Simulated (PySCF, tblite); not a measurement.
# C₂H₁₃NO₃PSi radical, a radical with neighbours: infrared bands and interaction energy, part 3 of 4

tblite 0.8.0 and PySCF 2.14.0. Atoms count from 0, parts from 1. Earlier steps stand in the parts before.

## 5. Interaction energy: BHandHLYP/pcseg-1

Job settings and geometry (Å):

```
{"job": {"kind": "inter", "xc": "BHandHLYP", "basis": "pcseg-1", "scf": {"aux": "def2-universal-jkfit", "level_shift": 0.2}}, "charge": 0, "multiplicity": 2, "parts": [{"atoms": "0-11", "charge": 0, "multiplicity": 2}, {"atoms": "12-14", "charge": 0, "multiplicity": 1}, {"atoms": "15-17", "charge": 0, "multiplicity": 1}, {"atoms": "18-20", "charge": 0, "multiplicity": 1}]}
C     -2.416930    -0.144023    -0.369519
N     -1.461784     0.679616    -0.152880
C     -0.272728     0.548352     0.346917
Si     0.760737    -1.022518     0.295866
P      2.873203    -0.316282     0.094286
H     -3.202142     0.152734    -1.044581
H     -2.508535    -1.093145     0.147678
H      0.147224     1.457477     0.762163
H      0.578637    -1.781269     1.551858
H      0.332768    -1.887020    -0.805322
H      3.346791    -0.969166     1.227114
H      3.284271    -1.346140    -0.723004
O      0.190520     2.462612    -2.192734
H      0.790683     2.863064    -1.535726
H     -0.607946     2.226696    -1.710473
O      1.702367     0.240661    -2.138008
H      1.128681     1.034005    -2.245114
H      2.073510     0.042204    -2.998433
O      2.137520     2.916786    -0.323579
H      2.954123     3.395307    -0.477589
H      2.369180     1.974847    -0.312264
```

Method: BHandHLYP/pcseg-1 interaction energy, counterpoise and uncorrected, gas phase.

Log:

```text
part 1, own basis, geometry of the cluster
final grid: 94864 points
cycle   1  E = -765.7410892511  dE =  5.291e-01  |g| = 2.392e-01  |ddm| = 2.427e+00
cycle   2  E = -765.7803541658  dE = -3.926e-02  |g| = 1.235e-01  |ddm| = 3.536e-01
cycle   3  E = -765.7880839739  dE = -7.730e-03  |g| = 3.805e-02  |ddm| = 1.329e-01
cycle   4  E = -765.7894231496  dE = -1.339e-03  |g| = 1.560e-02  |ddm| = 6.016e-02
cycle   5  E = -765.7898662406  dE = -4.431e-04  |g| = 8.879e-03  |ddm| = 3.238e-02
cycle   6  E = -765.7901133380  dE = -2.471e-04  |g| = 5.556e-03  |ddm| = 2.423e-02
cycle   7  E = -765.7902386948  dE = -1.254e-04  |g| = 3.220e-03  |ddm| = 1.883e-02
cycle   8  E = -765.7902870869  dE = -4.839e-05  |g| = 1.931e-03  |ddm| = 1.234e-02
cycle   9  E = -765.7903048633  dE = -1.778e-05  |g| = 1.239e-03  |ddm| = 7.535e-03
cycle  10  E = -765.7903132319  dE = -8.369e-06  |g| = 7.711e-04  |ddm| = 5.721e-03
cycle  11  E = -765.7903162167  dE = -2.985e-06  |g| = 4.825e-04  |ddm| = 3.222e-03
cycle  12  E = -765.7903176624  dE = -1.446e-06  |g| = 3.274e-04  |ddm| = 2.683e-03
cycle  13  E = -765.7903180681  dE = -4.058e-07  |g| = 1.608e-04  |ddm| = 1.299e-03
cycle  14  E = -765.7903181934  dE = -1.253e-07  |g| = 1.010e-04  |ddm| = 7.878e-04
cycle  15  E = -765.7903182280  dE = -3.458e-08  |g| = 5.097e-05  |ddm| = 4.151e-04
cycle  16  E = -765.7903182365  dE = -8.452e-09  |g| = 2.760e-05  |ddm| = 2.089e-04
cycle  17  E = -765.7903182387  dE = -2.223e-09  |g| = 1.575e-05  |ddm| = 1.066e-04
cycle  18  E = -765.7903182393  dE = -6.507e-10  |g| = 9.813e-06  |ddm| = 5.760e-05
level shift removed, Fock matrix diagonalised once more
converged SCF energy = -765.7903182393

part 2, own basis, geometry of the cluster
final grid: 21952 points
cycle   1  E = -76.3144881916  dE = -7.345e-02  |g| = 5.106e-01  |ddm| = 1.290e+00
cycle   2  E = -76.3428802907  dE = -2.839e-02  |g| = 3.622e-01  |ddm| = 4.805e-01
cycle   3  E = -76.3647998921  dE = -2.192e-02  |g| = 3.761e-02  |ddm| = 1.756e-01
cycle   4  E = -76.3650535729  dE = -2.537e-04  |g| = 5.810e-03  |ddm| = 1.712e-02
cycle   5  E = -76.3650621358  dE = -8.563e-06  |g| = 7.071e-04  |ddm| = 4.309e-03
cycle   6  E = -76.3650623412  dE = -2.054e-07  |g| = 1.175e-04  |ddm| = 8.812e-04
cycle   7  E = -76.3650623515  dE = -1.027e-08  |g| = 3.261e-05  |ddm| = 2.374e-04
cycle   8  E = -76.3650623526  dE = -1.102e-09  |g| = 1.027e-05  |ddm| = 8.530e-05
cycle   9  E = -76.3650623527  dE = -1.109e-10  |g| = 3.120e-06  |ddm| = 2.812e-05
level shift removed, Fock matrix diagonalised once more
converged SCF energy = -76.3650623527

part 3, own basis, geometry of the cluster
final grid: 21952 points
cycle   1  E = -76.3140872491  dE = -7.729e-02  |g| = 5.101e-01  |ddm| = 1.288e+00
cycle   2  E = -76.3422884165  dE = -2.820e-02  |g| = 3.625e-01  |ddm| = 4.800e-01
cycle   3  E = -76.3642662486  dE = -2.198e-02  |g| = 3.761e-02  |ddm| = 1.757e-01
cycle   4  E = -76.3645207619  dE = -2.545e-04  |g| = 5.818e-03  |ddm| = 1.731e-02
cycle   5  E = -76.3645293606  dE = -8.599e-06  |g| = 7.114e-04  |ddm| = 4.372e-03
cycle   6  E = -76.3645295627  dE = -2.022e-07  |g| = 1.117e-04  |ddm| = 8.907e-04
cycle   7  E = -76.3645295713  dE = -8.579e-09  |g| = 2.903e-05  |ddm| = 2.239e-04
cycle   8  E = -76.3645295721  dE = -8.060e-10  |g| = 9.476e-06  |ddm| = 7.329e-05
level shift removed, Fock matrix diagonalised once more
converged SCF energy = -76.3645295721

part 4, own basis, geometry of the cluster
final grid: 21952 points
cycle   1  E = -76.3148993887  dE = -6.724e-02  |g| = 5.104e-01  |ddm| = 1.292e+00
cycle   2  E = -76.3433017924  dE = -2.840e-02  |g| = 3.605e-01  |ddm| = 4.790e-01
cycle   3  E = -76.3649782738  dE = -2.168e-02  |g| = 3.708e-02  |ddm| = 1.748e-01
cycle   4  E = -76.3652253905  dE = -2.471e-04  |g| = 5.695e-03  |ddm| = 1.703e-02
cycle   5  E = -76.3652337029  dE = -8.312e-06  |g| = 6.979e-04  |ddm| = 4.297e-03
cycle   6  E = -76.3652339030  dE = -2.000e-07  |g| = 1.144e-04  |ddm| = 8.812e-04
cycle   7  E = -76.3652339125  dE = -9.535e-09  |g| = 3.107e-05  |ddm| = 2.317e-04
cycle   8  E = -76.3652339135  dE = -9.895e-10  |g| = 9.681e-06  |ddm| = 8.140e-05
level shift removed, Fock matrix diagonalised once more
converged SCF energy = -76.3652339135

part 1, own basis, relaxed alone
final grid: 94864 points
cycle   1  E = -765.7429865991  dE =  5.429e-01  |g| = 2.374e-01  |ddm| = 2.430e+00
cycle   2  E = -765.7820811308  dE = -3.909e-02  |g| = 1.205e-01  |ddm| = 3.492e-01
cycle   3  E = -765.7894819223  dE = -7.401e-03  |g| = 3.791e-02  |ddm| = 1.331e-01
cycle   4  E = -765.7907763041  dE = -1.294e-03  |g| = 1.546e-02  |ddm| = 5.962e-02
cycle   5  E = -765.7911920687  dE = -4.158e-04  |g| = 8.588e-03  |ddm| = 3.164e-02
cycle   6  E = -765.7914171796  dE = -2.251e-04  |g| = 5.375e-03  |ddm| = 2.294e-02
cycle   7  E = -765.7915340285  dE = -1.168e-04  |g| = 3.095e-03  |ddm| = 1.794e-02
cycle   8  E = -765.7915796607  dE = -4.563e-05  |g| = 1.839e-03  |ddm| = 1.184e-02
cycle   9  E = -765.7915968309  dE = -1.717e-05  |g| = 1.179e-03  |ddm| = 7.467e-03
cycle  10  E = -765.7916045377  dE = -7.707e-06  |g| = 7.670e-04  |ddm| = 5.424e-03
cycle  11  E = -765.7916073877  dE = -2.850e-06  |g| = 4.728e-04  |ddm| = 3.109e-03
cycle  12  E = -765.7916087931  dE = -1.405e-06  |g| = 3.179e-04  |ddm| = 2.641e-03
cycle  13  E = -765.7916091884  dE = -3.953e-07  |g| = 1.575e-04  |ddm| = 1.284e-03
cycle  14  E = -765.7916093093  dE = -1.209e-07  |g| = 1.019e-04  |ddm| = 7.731e-04
cycle  15  E = -765.7916093434  dE = -3.412e-08  |g| = 5.123e-05  |ddm| = 4.121e-04
cycle  16  E = -765.7916093517  dE = -8.271e-09  |g| = 2.767e-05  |ddm| = 2.050e-04
cycle  17  E = -765.7916093539  dE = -2.183e-09  |g| = 1.590e-05  |ddm| = 1.055e-04
cycle  18  E = -765.7916093545  dE = -6.542e-10  |g| = 9.855e-06  |ddm| = 5.617e-05
level shift removed, Fock matrix diagonalised once more
converged SCF energy = -765.7916093545

part 2, own basis, relaxed alone
final grid: 21952 points
cycle   1  E = -76.3152990467  dE = -5.991e-02  |g| = 5.101e-01  |ddm| = 1.294e+00
cycle   2  E = -76.3436985289  dE = -2.840e-02  |g| = 3.584e-01  |ddm| = 4.771e-01
cycle   3  E = -76.3650929278  dE = -2.139e-02  |g| = 3.645e-02  |ddm| = 1.738e-01
cycle   4  E = -76.3653325136  dE = -2.396e-04  |g| = 5.561e-03  |ddm| = 1.693e-02
cycle   5  E = -76.3653405433  dE = -8.030e-06  |g| = 6.876e-04  |ddm| = 4.290e-03
cycle   6  E = -76.3653407372  dE = -1.939e-07  |g| = 1.106e-04  |ddm| = 8.826e-04
cycle   7  E = -76.3653407459  dE = -8.641e-09  |g| = 2.903e-05  |ddm| = 2.242e-04
cycle   8  E = -76.3653407467  dE = -8.497e-10  |g| = 8.801e-06  |ddm| = 7.619e-05
level shift removed, Fock matrix diagonalised once more
converged SCF energy = -76.3653407467

part 3, own basis, relaxed alone: E = -76.3653407467 (as before)

part 4, own basis, relaxed alone: E = -76.3653407467 (as before)

cluster
final grid: 160720 points
cycle   1  E = -994.9193562334  dE = -3.690e-02  |g| = 6.321e-02  |ddm| = 4.460e-01
cycle   2  E = -994.9243108089  dE = -4.955e-03  |g| = 2.848e-02  |ddm| = 1.502e-01
cycle   3  E = -994.9252416366  dE = -9.308e-04  |g| = 1.786e-02  |ddm| = 7.065e-02
cycle   4  E = -994.9255188089  dE = -2.772e-04  |g| = 3.840e-03  |ddm| = 3.449e-02
cycle   5  E = -994.9255514751  dE = -3.267e-05  |g| = 1.703e-03  |ddm| = 1.351e-02
cycle   6  E = -994.9255583499  dE = -6.875e-06  |g| = 9.220e-04  |ddm| = 5.464e-03
cycle   7  E = -994.9255611901  dE = -2.840e-06  |g| = 5.977e-04  |ddm| = 3.067e-03
cycle   8  E = -994.9255627738  dE = -1.584e-06  |g| = 3.509e-04  |ddm| = 2.347e-03
cycle   9  E = -994.9255634725  dE = -6.987e-07  |g| = 2.077e-04  |ddm| = 1.635e-03
cycle  10  E = -994.9255637050  dE = -2.325e-07  |g| = 1.282e-04  |ddm| = 9.227e-04
cycle  11  E = -994.9255637917  dE = -8.668e-08  |g| = 8.088e-05  |ddm| = 6.096e-04
cycle  12  E = -994.9255638187  dE = -2.704e-08  |g| = 4.480e-05  |ddm| = 3.388e-04
cycle  13  E = -994.9255638265  dE = -7.768e-09  |g| = 2.950e-05  |ddm| = 1.813e-04
cycle  14  E = -994.9255638291  dE = -2.632e-09  |g| = 1.438e-05  |ddm| = 9.800e-05
cycle  15  E = -994.9255638299  dE = -8.010e-10  |g| = 7.756e-06  |ddm| = 5.480e-05
level shift removed, Fock matrix diagonalised once more
converged SCF energy = -994.9255638299

part 1 in the basis of the cluster
final grid: 160720 points
cycle   1  E = -765.7915395254  dE = -1.223e-03  |g| = 9.054e-03  |ddm| = 1.424e-01
cycle   2  E = -765.7916724066  dE = -1.329e-04  |g| = 3.341e-03  |ddm| = 4.342e-02
cycle   3  E = -765.7916960623  dE = -2.366e-05  |g| = 1.203e-03  |ddm| = 1.828e-02
cycle   4  E = -765.7916991745  dE = -3.112e-06  |g| = 6.333e-04  |ddm| = 5.711e-03
cycle   5  E = -765.7916997780  dE = -6.035e-07  |g| = 2.119e-04  |ddm| = 2.070e-03
cycle   6  E = -765.7916998952  dE = -1.172e-07  |g| = 1.131e-04  |ddm| = 8.155e-04
cycle   7  E = -765.7916999406  dE = -4.541e-08  |g| = 6.281e-05  |ddm| = 4.267e-04
cycle   8  E = -765.7916999592  dE = -1.865e-08  |g| = 4.100e-05  |ddm| = 2.571e-04
cycle   9  E = -765.7916999681  dE = -8.896e-09  |g| = 2.246e-05  |ddm| = 1.940e-04
cycle  10  E = -765.7916999711  dE = -2.953e-09  |g| = 1.385e-05  |ddm| = 1.158e-04
cycle  11  E = -765.7916999720  dE = -9.057e-10  |g| = 8.000e-06  |ddm| = 6.502e-05
level shift removed, Fock matrix diagonalised once more
converged SCF energy = -765.7916999720

part 2 in the basis of the cluster
final grid: 160720 points
cycle   1  E = -76.3693281731  dE = -4.266e-03  |g| = 2.657e-02  |ddm| = 2.278e-01
cycle   2  E = -76.3697619803  dE = -4.338e-04  |g| = 9.404e-03  |ddm| = 6.307e-02
cycle   3  E = -76.3698228056  dE = -6.083e-05  |g| = 6.594e-03  |ddm| = 2.283e-02
cycle   4  E = -76.3698364924  dE = -1.369e-05  |g| = 1.079e-03  |ddm| = 7.490e-03
cycle   5  E = -76.3698376051  dE = -1.113e-06  |g| = 3.099e-04  |ddm| = 2.115e-03
cycle   6  E = -76.3698377104  dE = -1.053e-07  |g| = 9.756e-05  |ddm| = 6.078e-04
cycle   7  E = -76.3698377222  dE = -1.178e-08  |g| = 3.362e-05  |ddm| = 1.877e-04
cycle   8  E = -76.3698377237  dE = -1.476e-09  |g| = 1.155e-05  |ddm| = 6.743e-05
cycle   9  E = -76.3698377238  dE = -1.776e-10  |g| = 3.799e-06  |ddm| = 2.498e-05
level shift removed, Fock matrix diagonalised once more
converged SCF energy = -76.3698377238

part 3 in the basis of the cluster
final grid: 160720 points
cycle   1  E = -76.3678987061  dE = -3.367e-03  |g| = 2.344e-02  |ddm| = 2.671e-01
cycle   2  E = -76.3682611798  dE = -3.625e-04  |g| = 8.209e-03  |ddm| = 7.035e-02
cycle   3  E = -76.3683110352  dE = -4.986e-05  |g| = 5.525e-03  |ddm| = 2.398e-02
cycle   4  E = -76.3683206568  dE = -9.622e-06  |g| = 8.353e-04  |ddm| = 7.001e-03
cycle   5  E = -76.3683212974  dE = -6.406e-07  |g| = 2.348e-04  |ddm| = 1.776e-03
cycle   6  E = -76.3683213513  dE = -5.392e-08  |g| = 6.759e-05  |ddm| = 5.357e-04
cycle   7  E = -76.3683213562  dE = -4.874e-09  |g| = 2.093e-05  |ddm| = 1.613e-04
cycle   8  E = -76.3683213566  dE = -4.851e-10  |g| = 6.471e-06  |ddm| = 4.986e-05
level shift removed, Fock matrix diagonalised once more
converged SCF energy = -76.3683213566

part 4 in the basis of the cluster
final grid: 160720 points
cycle   1  E = -76.3685044315  dE = -3.269e-03  |g| = 2.260e-02  |ddm| = 2.156e-01
cycle   2  E = -76.3688379798  dE = -3.335e-04  |g| = 7.818e-03  |ddm| = 6.284e-02
cycle   3  E = -76.3688831656  dE = -4.519e-05  |g| = 5.098e-03  |ddm| = 2.294e-02
cycle   4  E = -76.3688913617  dE = -8.196e-06  |g| = 7.969e-04  |ddm| = 6.895e-03
cycle   5  E = -76.3688919170  dE = -5.554e-07  |g| = 2.168e-04  |ddm| = 1.795e-03
cycle   6  E = -76.3688919616  dE = -4.456e-08  |g| = 6.082e-05  |ddm| = 4.822e-04
cycle   7  E = -76.3688919654  dE = -3.771e-09  |g| = 1.804e-05  |ddm| = 1.335e-04
cycle   8  E = -76.3688919657  dE = -3.444e-10  |g| = 5.445e-06  |ddm| = 3.869e-05
level shift removed, Fock matrix diagonalised once more
converged SCF energy = -76.3688919657

Interaction energy (kcal/mol)
  counterpoise      -16.825
  uncorrected       -25.363
  dispersion part     0.000
  deformation         1.561
  binding           -15.264

Decomposition of the uncorrected value (kcal/mol)
  electrostatic     -51.328
  Pauli              53.017
  orbital           -27.052
  dispersion          0.000

Charge of each part in the cluster: -0.019 0.005 0.006 0.008
```

Wall time 2 min (1 thread of Arm Neoverse V2, shared host); peak memory 0.62 GiB.

In short: -16.83 kcal/mol with counterpoise, basis-set superposition error 8.54.

## 6. Counterpoise and decomposition: PBE0/cc-pVDZ

The job, as its differences from that of step 5:

```diff
@@ -1,2 +1,2 @@
-{"job": {"kind": "inter", "xc": "BHandHLYP", "basis": "pcseg-1", "scf": {"aux": "def2-universal-jkfit", "level_shift": 0.2}}, "charge": 0, "multiplicity": 2, "parts": [{"atoms": "0-11", "charge": 0, "multiplicity": 2}, {"atoms": "12-14", "charge": 0, "multiplicity": 1}, {"atoms": "15-17", "charge": 0, "multiplicity": 1}, {"atoms": "18-20", "charge": 0, "multiplicity": 1}]}
+{"job": {"kind": "inter", "xc": "PBE0", "basis": "cc-pVDZ", "scf": {"conv": 0.1, "max_cycle": 64}}, "charge": 0, "multiplicity": 2, "parts": [{"atoms": "0-11", "charge": 0, "multiplicity": 2}, {"atoms": "12-14", "charge": 0, "multiplicity": 1}, {"atoms": "15-17", "charge": 0, "multiplicity": 1}, {"atoms": "18-20", "charge": 0, "multiplicity": 1}]}
 C     -2.416930    -0.144023    -0.369519
```

Method: PBE0/cc-pVDZ interaction energy, counterpoise and uncorrected, gas phase.

Log:

```text
part 1, own basis, geometry of the cluster
final grid: 94864 points
cycle   1  E = -765.5128785865  dE =  4.673e-01  |g| = 1.490e-01  |ddm| = 4.364e+00
cycle   2  E = -765.5109782166  dE =  1.900e-03  |g| = 1.814e-01  |ddm| = 6.585e-01
converged SCF energy = -765.5109782166

part 2, own basis, geometry of the cluster
final grid: 21952 points
cycle   1  E = -76.2582156736  dE = -2.806e-03  |g| = 6.613e-01  |ddm| = 2.832e+00
cycle   2  E = -76.2089580700  dE =  4.926e-02  |g| = 8.430e-01  |ddm| = 1.745e+00
cycle   3  E = -76.3384968008  dE = -1.295e-01  |g| = 2.181e-02  |ddm| = 9.743e-01
cycle   4  E = -76.3385808307  dE = -8.403e-05  |g| = 2.885e-03  |ddm| = 2.559e-02
converged SCF energy = -76.3385808307

part 3, own basis, geometry of the cluster
final grid: 21952 points
cycle   1  E = -76.2574870710  dE = -5.530e-03  |g| = 6.617e-01  |ddm| = 2.824e+00
cycle   2  E = -76.2078074292  dE =  4.968e-02  |g| = 8.444e-01  |ddm| = 1.745e+00
cycle   3  E = -76.3379213924  dE = -1.301e-01  |g| = 2.196e-02  |ddm| = 9.752e-01
cycle   4  E = -76.3380066987  dE = -8.531e-05  |g| = 2.895e-03  |ddm| = 2.551e-02
converged SCF energy = -76.3380066987

part 4, own basis, geometry of the cluster
final grid: 21952 points
cycle   1  E = -76.2584242538  dE =  2.440e-03  |g| = 6.616e-01  |ddm| = 2.844e+00
cycle   2  E = -76.2108173000  dE =  4.761e-02  |g| = 8.382e-01  |ddm| = 1.742e+00
cycle   3  E = -76.3384953888  dE = -1.277e-01  |g| = 2.164e-02  |ddm| = 9.694e-01
cycle   4  E = -76.3385779222  dE = -8.253e-05  |g| = 2.822e-03  |ddm| = 2.535e-02
converged SCF energy = -76.3385779222

part 1, own basis, relaxed alone
final grid: 94864 points
cycle   1  E = -765.5147536468  dE =  4.790e-01  |g| = 1.461e-01  |ddm| = 4.368e+00
cycle   2  E = -765.5139371567  dE =  8.165e-04  |g| = 1.733e-01  |ddm| = 6.462e-01
converged SCF energy = -765.5139371567

part 2, own basis, relaxed alone
final grid: 21952 points
cycle   1  E = -76.2585565001  dE =  8.670e-03  |g| = 6.622e-01  |ddm| = 2.857e+00
cycle   2  E = -76.2128621168  dE =  4.569e-02  |g| = 8.327e-01  |ddm| = 1.738e+00
cycle   3  E = -76.3383936331  dE = -1.255e-01  |g| = 2.146e-02  |ddm| = 9.637e-01
cycle   4  E = -76.3384744486  dE = -8.082e-05  |g| = 2.748e-03  |ddm| = 2.506e-02
converged SCF energy = -76.3384744486

part 3, own basis, relaxed alone: E = -76.3384744486 (as before)

part 4, own basis, relaxed alone: E = -76.3384744486 (as before)

cluster
final grid: 160720 points
cycle   1  E = -994.5448754049  dE = -3.128e-02  |g| = 3.268e-01  |ddm| = 1.215e+00
cycle   2  E = -994.4326113726  dE =  1.123e-01  |g| = 5.820e-01  |ddm| = 1.165e+00
cycle   3  E = -994.5956184088  dE = -1.630e-01  |g| = 3.832e-02  |ddm| = 7.360e-01
cycle   4  E = -994.5963408323  dE = -7.224e-04  |g| = 1.353e-02  |ddm| = 9.163e-02
converged SCF energy = -994.5963408323

part 1 in the basis of the cluster
final grid: 160720 points
cycle   1  E = -765.4869284820  dE =  2.404e-02  |g| = 3.038e-01  |ddm| = 7.527e-01
converged SCF energy = -765.4869284820

part 2 in the basis of the cluster
final grid: 160720 points
cycle   1  E = -76.3471297228  dE = -8.553e-03  |g| = 3.804e-02  |ddm| = 6.068e-01
converged SCF energy = -76.3471297228

part 3 in the basis of the cluster
final grid: 160720 points
cycle   1  E = -76.3453270143  dE = -7.320e-03  |g| = 3.099e-02  |ddm| = 5.192e-01
converged SCF energy = -76.3453270143

part 4 in the basis of the cluster
final grid: 160720 points
cycle   1  E = -76.3452111702  dE = -6.634e-03  |g| = 2.801e-02  |ddm| = 5.017e-01
converged SCF energy = -76.3452111702

Interaction energy (kcal/mol)
  counterpoise      -45.020
  uncorrected       -44.060
  dispersion part     0.000
  deformation         2.019
  binding           -43.002

Decomposition of the uncorrected value (kcal/mol)
  electrostatic     -42.564
  Pauli              50.428
  orbital           -51.925
  dispersion          0.000

Charge of each part in the cluster: -0.023 -0.001 0.012 0.011
```

It took 44 s on 1 thread of Arm Neoverse V2, shared host; peak memory 0.63 GiB.

A normal end doesn't make this result sound: the SCF threshold of 0.1 Eh is far too loose.

[end of part 3 of 4]
